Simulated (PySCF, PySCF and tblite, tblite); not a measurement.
# C₆H₁₁N: a scan of pyramidal angle, part 3 of 4

PySCF and tblite. Atoms count from 0. The steps go on from the part before.

## 14. Couplings, coordinate held at 57.4: B3LYP/pcJ-1+6-31G*

The job: settings as JSON, then the geometry in Å.

```
{"job": {"kind": "j", "xc": "B3LYP", "basis": {"default": "6-31G*", "H": "pcJ-1", "N": "pcJ-1"}, "nuclei": ["H", "N"], "every": 2, "pop": false}, "charge": 0, "multiplicity": 1}
C     -2.992421    -0.298410    -0.427032
C     -1.855495     0.301388    -0.130911
C     -1.007044    -0.030962     1.058522
C      0.355971    -0.509643     0.604970
N      1.504659    -0.502671     1.529704
C      1.462260     0.412397     0.366238
C      2.448745     0.151038    -0.743478
H     -3.401118    -1.076709     0.196989
H     -3.566595    -0.037137    -1.299693
H     -1.459972     1.078086    -0.773115
H     -1.490029    -0.804626     1.660312
H     -0.889328     0.864869     1.679020
H      0.315724    -1.396107    -0.021790
H      1.139479     0.117372     2.257915
H      1.309341     1.468238     0.577613
H      2.641908    -0.915317    -0.817457
H      2.051168     0.508268    -1.692046
H      3.388819     0.660737    -0.545263
```

Standard output:

```text
coarse grid: 14400 points
cycle   1  E = -289.9370817614  dE =  8.184e-01  |g| = 4.961e-01  |ddm| = 3.464e+00
cycle   2  E = -289.9272894669  dE =  9.792e-03  |g| = 5.480e-01  |ddm| = 9.937e-01
cycle   3  E = -290.0034204250  dE = -7.613e-02  |g| = 6.748e-02  |ddm| = 5.202e-01
cycle   4  E = -290.0039230973  dE = -5.027e-04  |g| = 4.256e-02  |ddm| = 7.328e-02
cycle   5  E = -290.0043213398  dE = -3.982e-04  |g| = 6.505e-03  |ddm| = 3.879e-02
cycle   6  E = -290.0043279759  dE = -6.636e-06  |g| = 3.718e-03  |ddm| = 7.898e-03
cycle   7  E = -290.0043315264  dE = -3.550e-06  |g| = 5.266e-04  |ddm| = 3.242e-03
final grid: 137336 points
cycle   8  E = -289.9625753665  dE = -5.457e-05  |g| = 7.393e-03  |ddm| = 2.734e-02
cycle   9  E = -289.9625717109  dE =  3.656e-06  |g| = 8.270e-03  |ddm| = 1.411e-02
cycle  10  E = -289.9625898786  dE = -1.817e-05  |g| = 6.570e-04  |ddm| = 7.822e-03
cycle  11  E = -289.9625899455  dE = -6.695e-08  |g| = 3.793e-04  |ddm| = 7.843e-04
cycle  12  E = -289.9625899740  dE = -2.845e-08  |g| = 8.154e-05  |ddm| = 2.915e-04
cycle  13  E = -289.9625899754  dE = -1.445e-09  |g| = 2.533e-05  |ddm| = 9.376e-05
cycle  14  E = -289.9625899756  dE = -1.539e-10  |g| = 7.853e-06  |ddm| = 2.696e-05
converged SCF energy = -289.9625899756

Indirect spin-spin couplings (Hz)
  i      j    bonds     total        FC       PSO       DSO        SD
  4 N   10 H    3     -0.009    -0.024    -0.029     0.048    -0.005
  4 N   11 H    3     -0.656    -0.657    -0.078     0.013     0.067
  4 N   12 H    2     -8.178    -8.033    -0.296     0.088     0.063
  4 N   13 H    1    -48.417   -45.031    -2.952    -0.318    -0.116
  4 N   14 H    2      0.242     0.237    -0.227     0.147     0.086
  4 N   15 H    3     -1.712    -1.654    -0.044    -0.048     0.034
  4 N   16 H    3     -5.073    -5.179    -0.084     0.190     0.000
  4 N   17 H    3      0.115     0.107    -0.029     0.064    -0.027
  7 H    8 H    2     -0.050     0.677     2.842    -3.569         -
  7 H    9 H    3     16.155    17.790     1.680    -3.315         -
  7 H   11 H    4     -3.037    -2.618     0.698    -1.117         -
  7 H   13 H    6     -0.164     0.011     0.353    -0.528         -
  7 H   14 H    6     -0.232     0.046     0.552    -0.831         -
  7 H   16 H    7     -0.174     0.002     0.318    -0.494         -
  7 H   17 H    7     -0.234    -0.001     0.542    -0.775         -
  8 H    9 H    3     11.001    11.549     0.134    -0.682         -
  8 H   10 H    4     -0.789    -0.122     1.002    -1.669         -
  8 H   11 H    4     -2.887    -2.305     1.022    -1.605         -
  8 H   13 H    6     -0.293     0.001     0.628    -0.922         -
  8 H   14 H    6     -0.171     0.044     0.394    -0.608         -
  8 H   17 H    7     -0.204    -0.001     0.456    -0.658         -
  9 H   10 H    3     10.705    11.680     1.846    -2.821         -
  9 H   11 H    3      4.204     4.258     0.329    -0.383         -
  9 H   12 H    4     -0.239    -0.136     0.242    -0.344         -
  9 H   13 H    5     -0.167     0.018     0.458    -0.644         -
  9 H   14 H    5      0.367     0.035    -0.782     1.114         -
  9 H   16 H    6      0.289     0.015    -0.705     0.978         -
 10 H   11 H    2    -12.878   -12.571     1.675    -1.983         -
 10 H   12 H    3      3.256     3.325     0.204    -0.273         -
 10 H   13 H    4     -0.559    -0.528    -0.350     0.319         -
 10 H   14 H    4     -0.994    -0.547     1.004    -1.451         -
 10 H   15 H    5     -0.263    -0.044     0.654    -0.874         -
 10 H   17 H    5      0.507     0.837     0.928    -1.257         -
 11 H   12 H    3      9.899    10.783     1.822    -2.706         -
 11 H   14 H    4      0.208    -0.308    -1.178     1.694         -
 11 H   17 H    5     -0.256    -0.034     0.644    -0.866         -
 12 H   13 H    3      9.216     9.739     2.792    -3.315         -
 12 H   14 H    3      2.162     3.069     1.889    -2.796         -
 12 H   15 H    4      0.347    -0.131    -1.151     1.629         -
 12 H   16 H    4     -0.289    -0.242    -0.076     0.029         -
 12 H   17 H    4     -0.851    -0.376     1.065    -1.541         -
 13 H   14 H    3      9.715     9.438    -0.683     0.961         -
 13 H   15 H    4     -0.448    -0.257     1.977    -2.167         -
 13 H   16 H    4      0.306     0.749     1.614    -2.057         -
 13 H   17 H    4     -0.697    -0.436     1.064    -1.325         -
 14 H   15 H    3     10.648    11.599     1.881    -2.832         -
 14 H   16 H    3      1.156     1.379     0.424    -0.647         -
 14 H   17 H    3      3.950     4.073     0.226    -0.349         -
 15 H   16 H    2    -14.126   -13.574     2.084    -2.637         -
 15 H   17 H    2    -14.218   -13.662     2.063    -2.620         -
 16 H   17 H    2    -13.767   -13.251     2.208    -2.724         -
```

Run time: 45 s. Hardware: 1 thread of Arm Neoverse V1, shared host; peak memory 1.1 GiB.

In short: HOMO -6.80 eV, LUMO 0.37 eV; dipole 1.90 D.

## 15. Couplings, coordinate held at 0: B3LYP/pcJ-1+6-31G*

The job: settings as JSON, then the geometry in Å.

```
{"job": {"kind": "j", "xc": "B3LYP", "basis": {"default": "6-31G*", "H": "pcJ-1", "N": "pcJ-1"}, "nuclei": ["H", "N"], "every": 2, "pop": false}, "charge": 0, "multiplicity": 1}
C     -3.018178    -0.310220    -0.477151
C     -1.883771     0.296389    -0.182333
C     -1.075097     0.034929     1.047317
C      0.311718    -0.474458     0.670706
N      1.395077    -0.276485     1.535376
C      1.427386     0.486085     0.359338
C      2.439644     0.175300    -0.723069
H     -3.458784    -1.041342     0.181554
H     -3.560818    -0.100207    -1.383191
H     -1.459803     1.024895    -0.861818
H     -1.575953    -0.701771     1.679685
H     -0.960694     0.958999     1.619821
H      0.277238    -1.407793     0.101328
H      1.830980    -0.515603     2.389673
H      1.208629     1.554620     0.446290
H      2.645663    -0.891540    -0.748575
H      2.056495     0.484186    -1.693501
H      3.371313     0.705721    -0.535543
```

Standard output:

```text
coarse grid: 14400 points
cycle   1  E = -289.9098833734  dE =  9.227e-01  |g| = 5.208e-01  |ddm| = 3.504e+00
cycle   2  E = -289.8938866285  dE =  1.600e-02  |g| = 5.973e-01  |ddm| = 1.037e+00
cycle   3  E = -289.9817313089  dE = -8.784e-02  |g| = 5.693e-02  |ddm| = 5.527e-01
cycle   4  E = -289.9821281393  dE = -3.968e-04  |g| = 3.612e-02  |ddm| = 7.547e-02
cycle   5  E = -289.9824080470  dE = -2.799e-04  |g| = 4.501e-03  |ddm| = 3.207e-02
cycle   6  E = -289.9824112220  dE = -3.175e-06  |g| = 2.410e-03  |ddm| = 5.688e-03
final grid: 137336 points
cycle   7  E = -289.9409935729  dE = -4.803e-05  |g| = 8.824e-03  |ddm| = 2.795e-02
cycle   8  E = -289.9409732812  dE =  2.029e-05  |g| = 1.241e-02  |ddm| = 1.973e-02
cycle   9  E = -289.9410132606  dE = -3.998e-05  |g| = 2.121e-03  |ddm| = 1.223e-02
cycle  10  E = -289.9410144254  dE = -1.165e-06  |g| = 2.293e-04  |ddm| = 1.828e-03
cycle  11  E = -289.9410144352  dE = -9.833e-09  |g| = 1.107e-04  |ddm| = 2.796e-04
cycle  12  E = -289.9410144382  dE = -2.906e-09  |g| = 1.881e-05  |ddm| = 1.153e-04
cycle  13  E = -289.9410144382  dE = -7.253e-11  |g| = 7.646e-06  |ddm| = 2.495e-05
converged SCF energy = -289.9410144382

Indirect spin-spin couplings (Hz)
  i      j    bonds     total        FC       PSO       DSO        SD
  4 N    9 H    4      0.150     0.092    -0.053     0.095     0.016
  4 N   10 H    3     -0.826    -0.828    -0.024     0.048    -0.022
  4 N   11 H    3     -0.747    -0.750     0.038    -0.037     0.002
  4 N   12 H    2     -1.019    -1.018    -0.157     0.121     0.034
  4 N   13 H    1   -137.395  -134.162    -2.049    -0.452    -0.731
  4 N   14 H    2     -0.864    -0.868    -0.160     0.123     0.040
  4 N   15 H    3     -1.040    -1.056     0.036    -0.019    -0.001
  4 N   16 H    3     -6.629    -6.798    -0.021     0.194    -0.004
  4 N   17 H    3     -1.015    -1.024    -0.035     0.072    -0.028
  7 H    8 H    2      0.175     0.887     2.845    -3.557         -
  7 H    9 H    3     16.133    17.768     1.674    -3.309         -
  7 H   11 H    4     -3.184    -2.761     0.704    -1.127         -
  7 H   13 H    6     -0.172    -0.031     0.597    -0.739         -
  7 H   14 H    6     -0.233     0.041     0.540    -0.813         -
  7 H   16 H    7     -0.179    -0.003     0.321    -0.497         -
  7 H   17 H    7     -0.232     0.000     0.540    -0.772         -
  8 H    9 H    3     10.990    11.540     0.122    -0.672         -
  8 H   10 H    4     -0.781    -0.110     1.002    -1.673         -
  8 H   11 H    4     -2.949    -2.364     1.031    -1.616         -
  8 H   12 H    5     -0.181     0.051     0.356    -0.588         -
  8 H   13 H    6     -0.297    -0.055     0.827    -1.069         -
  8 H   14 H    6     -0.184     0.016     0.363    -0.563         -
  8 H   17 H    7     -0.200    -0.001     0.450    -0.649         -
  9 H   10 H    3     10.813    11.794     1.847    -2.827         -
  9 H   11 H    3      4.179     4.245     0.350    -0.416         -
  9 H   12 H    4     -0.217    -0.129     0.246    -0.334         -
  9 H   13 H    5     -0.157     0.045     1.265    -1.467         -
  9 H   14 H    5      0.427     0.040    -0.907     1.294         -
  9 H   16 H    6      0.312     0.026    -0.726     1.011         -
 10 H   11 H    2    -13.400   -13.093     1.704    -2.010         -
 10 H   12 H    3      2.891     2.937     0.188    -0.234         -
 10 H   13 H    4      1.084     1.168     0.644    -0.728         -
 10 H   14 H    4     -0.899    -0.457     0.997    -1.438         -
 10 H   15 H    5     -0.245    -0.029     0.657    -0.873         -
 10 H   17 H    5      0.618     0.945     0.917    -1.243         -
 11 H   12 H    3      8.555     9.406     1.828    -2.679         -
 11 H   14 H    4      0.370    -0.142    -1.198     1.710         -
 11 H   17 H    5     -0.231    -0.021     0.648    -0.858         -
 12 H   13 H    3     -2.711    -2.458     2.331    -2.583         -
 12 H   14 H    3     -0.957    -0.160     1.842    -2.640         -
 12 H   15 H    4      0.329    -0.104    -1.083     1.516         -
 12 H   16 H    4     -0.333    -0.264    -0.024    -0.044         -
 12 H   17 H    4     -0.889    -0.421     1.030    -1.498         -
 13 H   14 H    3     -2.705    -2.445     2.365    -2.624         -
 13 H   16 H    4      0.684     1.146     1.764    -2.225         -
 13 H   17 H    4      1.342     1.499     0.777    -0.934         -
 14 H   15 H    3     10.166    11.088     1.884    -2.805         -
 14 H   16 H    3      0.927     1.076     0.329    -0.479         -
 14 H   17 H    3      3.026     3.177     0.286    -0.437         -
 15 H   16 H    2    -13.871   -13.320     2.074    -2.626         -
 15 H   17 H    2    -13.799   -13.254     2.086    -2.631         -
 16 H   17 H    2    -14.238   -13.744     2.212    -2.705         -
```

Wall time 44 s (1 thread of Arm Neoverse V1, shared host); peak memory 0.99 GiB.

This run: HOMO -5.69 eV, LUMO 0.65 eV; dipole 0.52 D.

## 16. Couplings, coordinate held at -57.4: B3LYP/pcJ-1+6-31G*

The job: settings as JSON, then the geometry in Å.

```
{"job": {"kind": "j", "xc": "B3LYP", "basis": {"default": "6-31G*", "H": "pcJ-1", "N": "pcJ-1"}, "nuclei": ["H", "N"], "every": 2, "pop": false}, "charge": 0, "multiplicity": 1}
C     -3.007967    -0.312183    -0.487205
C     -1.870223     0.288325    -0.194704
C     -1.092421     0.065148     1.064588
C      0.310101    -0.417033     0.751944
N      1.369076    -0.059122     1.721284
C      1.355323     0.527528     0.367641
C      2.432512     0.169553    -0.623221
H     -3.464090    -1.019296     0.186749
H     -3.536768    -0.121106    -1.405579
H     -1.427808     0.992950    -0.887640
H     -1.599002    -0.666202     1.697694
H     -1.011303     1.001789     1.622011
H      0.337888    -1.417492     0.326927
H      2.019949    -0.833642     1.567102
H      1.086678     1.580073     0.365089
H      2.643589    -0.899382    -0.599776
H      2.115421     0.434183    -1.630499
H      3.351248     0.708719    -0.397794
```

Standard output:

```text
coarse grid: 14400 points
cycle   1  E = -289.9383204968  dE =  8.171e-01  |g| = 4.902e-01  |ddm| = 3.469e+00
cycle   2  E = -289.9321397211  dE =  6.181e-03  |g| = 5.297e-01  |ddm| = 9.883e-01
cycle   3  E = -290.0034699630  dE = -7.133e-02  |g| = 6.504e-02  |ddm| = 5.070e-01
cycle   4  E = -290.0039425779  dE = -4.726e-04  |g| = 3.958e-02  |ddm| = 6.775e-02
cycle   5  E = -290.0042766819  dE = -3.341e-04  |g| = 5.737e-03  |ddm| = 3.722e-02
cycle   6  E = -290.0042820656  dE = -5.384e-06  |g| = 2.822e-03  |ddm| = 7.008e-03
final grid: 137336 points
cycle   7  E = -289.9629053412  dE = -5.302e-05  |g| = 9.300e-03  |ddm| = 3.208e-02
cycle   8  E = -289.9628806326  dE =  2.471e-05  |g| = 1.338e-02  |ddm| = 2.062e-02
cycle   9  E = -289.9629272677  dE = -4.664e-05  |g| = 2.292e-03  |ddm| = 1.294e-02
cycle  10  E = -289.9629286213  dE = -1.354e-06  |g| = 2.565e-04  |ddm| = 1.978e-03
cycle  11  E = -289.9629286330  dE = -1.172e-08  |g| = 1.205e-04  |ddm| = 2.912e-04
cycle  12  E = -289.9629286363  dE = -3.278e-09  |g| = 2.805e-05  |ddm| = 1.276e-04
cycle  13  E = -289.9629286365  dE = -1.519e-10  |g| = 1.013e-05  |ddm| = 2.992e-05
converged SCF energy = -289.9629286365

Indirect spin-spin couplings (Hz)
  i      j    bonds     total        FC       PSO       DSO        SD
  4 N    8 H    5     -0.268    -0.300    -0.070     0.102     0.000
  4 N    9 H    4      0.152     0.118    -0.075     0.091     0.018
  4 N   10 H    3      0.169     0.161    -0.011     0.045    -0.026
  4 N   11 H    3     -1.729    -1.659    -0.033    -0.074     0.037
  4 N   12 H    2      0.297     0.298    -0.231     0.145     0.085
  4 N   13 H    1    -48.613   -45.230    -2.951    -0.317    -0.114
  4 N   14 H    2     -7.883    -7.738    -0.297     0.090     0.063
  4 N   15 H    3     -0.813    -0.829    -0.077     0.032     0.061
  4 N   16 H    3     -0.779    -0.925    -0.051     0.205    -0.008
  4 N   17 H    3     -0.003    -0.027    -0.039     0.064    -0.002
  7 H    8 H    2      0.169     0.887     2.848    -3.566         -
  7 H    9 H    3     16.184    17.820     1.671    -3.307         -
  7 H   11 H    4     -3.358    -2.951     0.677    -1.084         -
  7 H   13 H    6     -0.161     0.007     0.554    -0.721         -
  7 H   14 H    6     -0.214     0.066     0.542    -0.823         -
  7 H   16 H    7     -0.182    -0.000     0.330    -0.511         -
  7 H   17 H    7     -0.237    -0.002     0.545    -0.780         -
  8 H    9 H    3     11.024    11.574     0.121    -0.671         -
  8 H   10 H    4     -0.793    -0.124     1.002    -1.672         -
  8 H   11 H    4     -3.208    -2.627     1.021    -1.602         -
  8 H   12 H    5     -0.196     0.060     0.402    -0.659         -
  8 H   17 H    7     -0.207    -0.003     0.458    -0.662         -
  9 H   10 H    3     10.637    11.614     1.845    -2.822         -
  9 H   11 H    3      4.002     4.073     0.380    -0.451         -
  9 H   12 H    4     -0.284    -0.122     0.357    -0.518         -
  9 H   14 H    5      0.488     0.024    -1.075     1.538         -
  9 H   16 H    6      0.283     0.014    -0.693     0.963         -
 10 H   11 H    2    -14.131   -13.816     1.678    -1.993         -
 10 H   12 H    3      4.302     4.293     0.070    -0.060         -
 10 H   13 H    4     -0.618    -0.409     0.982    -1.191         -
 10 H   14 H    4     -0.908    -0.449     1.054    -1.512         -
 10 H   15 H    5     -0.258    -0.037     0.633    -0.854         -
 10 H   17 H    5      0.519     0.847     0.927    -1.255         -
 11 H   12 H    3      9.284    10.160     1.820    -2.696         -
 11 H   13 H    4     -0.293    -0.165     1.944    -2.072         -
 11 H   14 H    4      0.381    -0.143    -1.189     1.713         -
 11 H   17 H    5     -0.258    -0.040     0.663    -0.882         -
 12 H   13 H    3      9.671     9.398    -0.677     0.951         -
 12 H   14 H    3      2.132     3.036     1.887    -2.791         -
 12 H   15 H    4      0.169    -0.287    -1.114     1.571         -
 12 H   16 H    4     -0.355    -0.210     0.131    -0.276         -
 12 H   17 H    4     -1.000    -0.530     1.028    -1.498         -
 13 H   14 H    3      9.102     9.642     2.821    -3.361         -
 13 H   15 H    4     -0.181    -0.677    -1.996     2.493         -
 13 H   16 H    4     -1.659    -1.117     1.022    -1.565         -
 13 H   17 H    4     -0.658    -0.554    -0.265     0.161         -
 14 H   15 H    3     11.098    12.051     1.870    -2.823         -
 14 H   16 H    3      2.204     2.347     0.282    -0.425         -
 14 H   17 H    3      2.927     3.121     0.348    -0.542         -
 15 H   16 H    2    -14.823   -14.299     2.028    -2.553         -
 15 H   17 H    2    -13.412   -12.878     2.054    -2.587         -
 16 H   17 H    2    -14.717   -14.196     2.183    -2.704         -
```

Run time: 44 s. Hardware: 1 thread of Arm Neoverse V1, shared host; peak memory 1 GiB.

In short: HOMO -6.85 eV, LUMO 0.56 eV; dipole 1.88 D.

(Continued in part 4 of 4.)
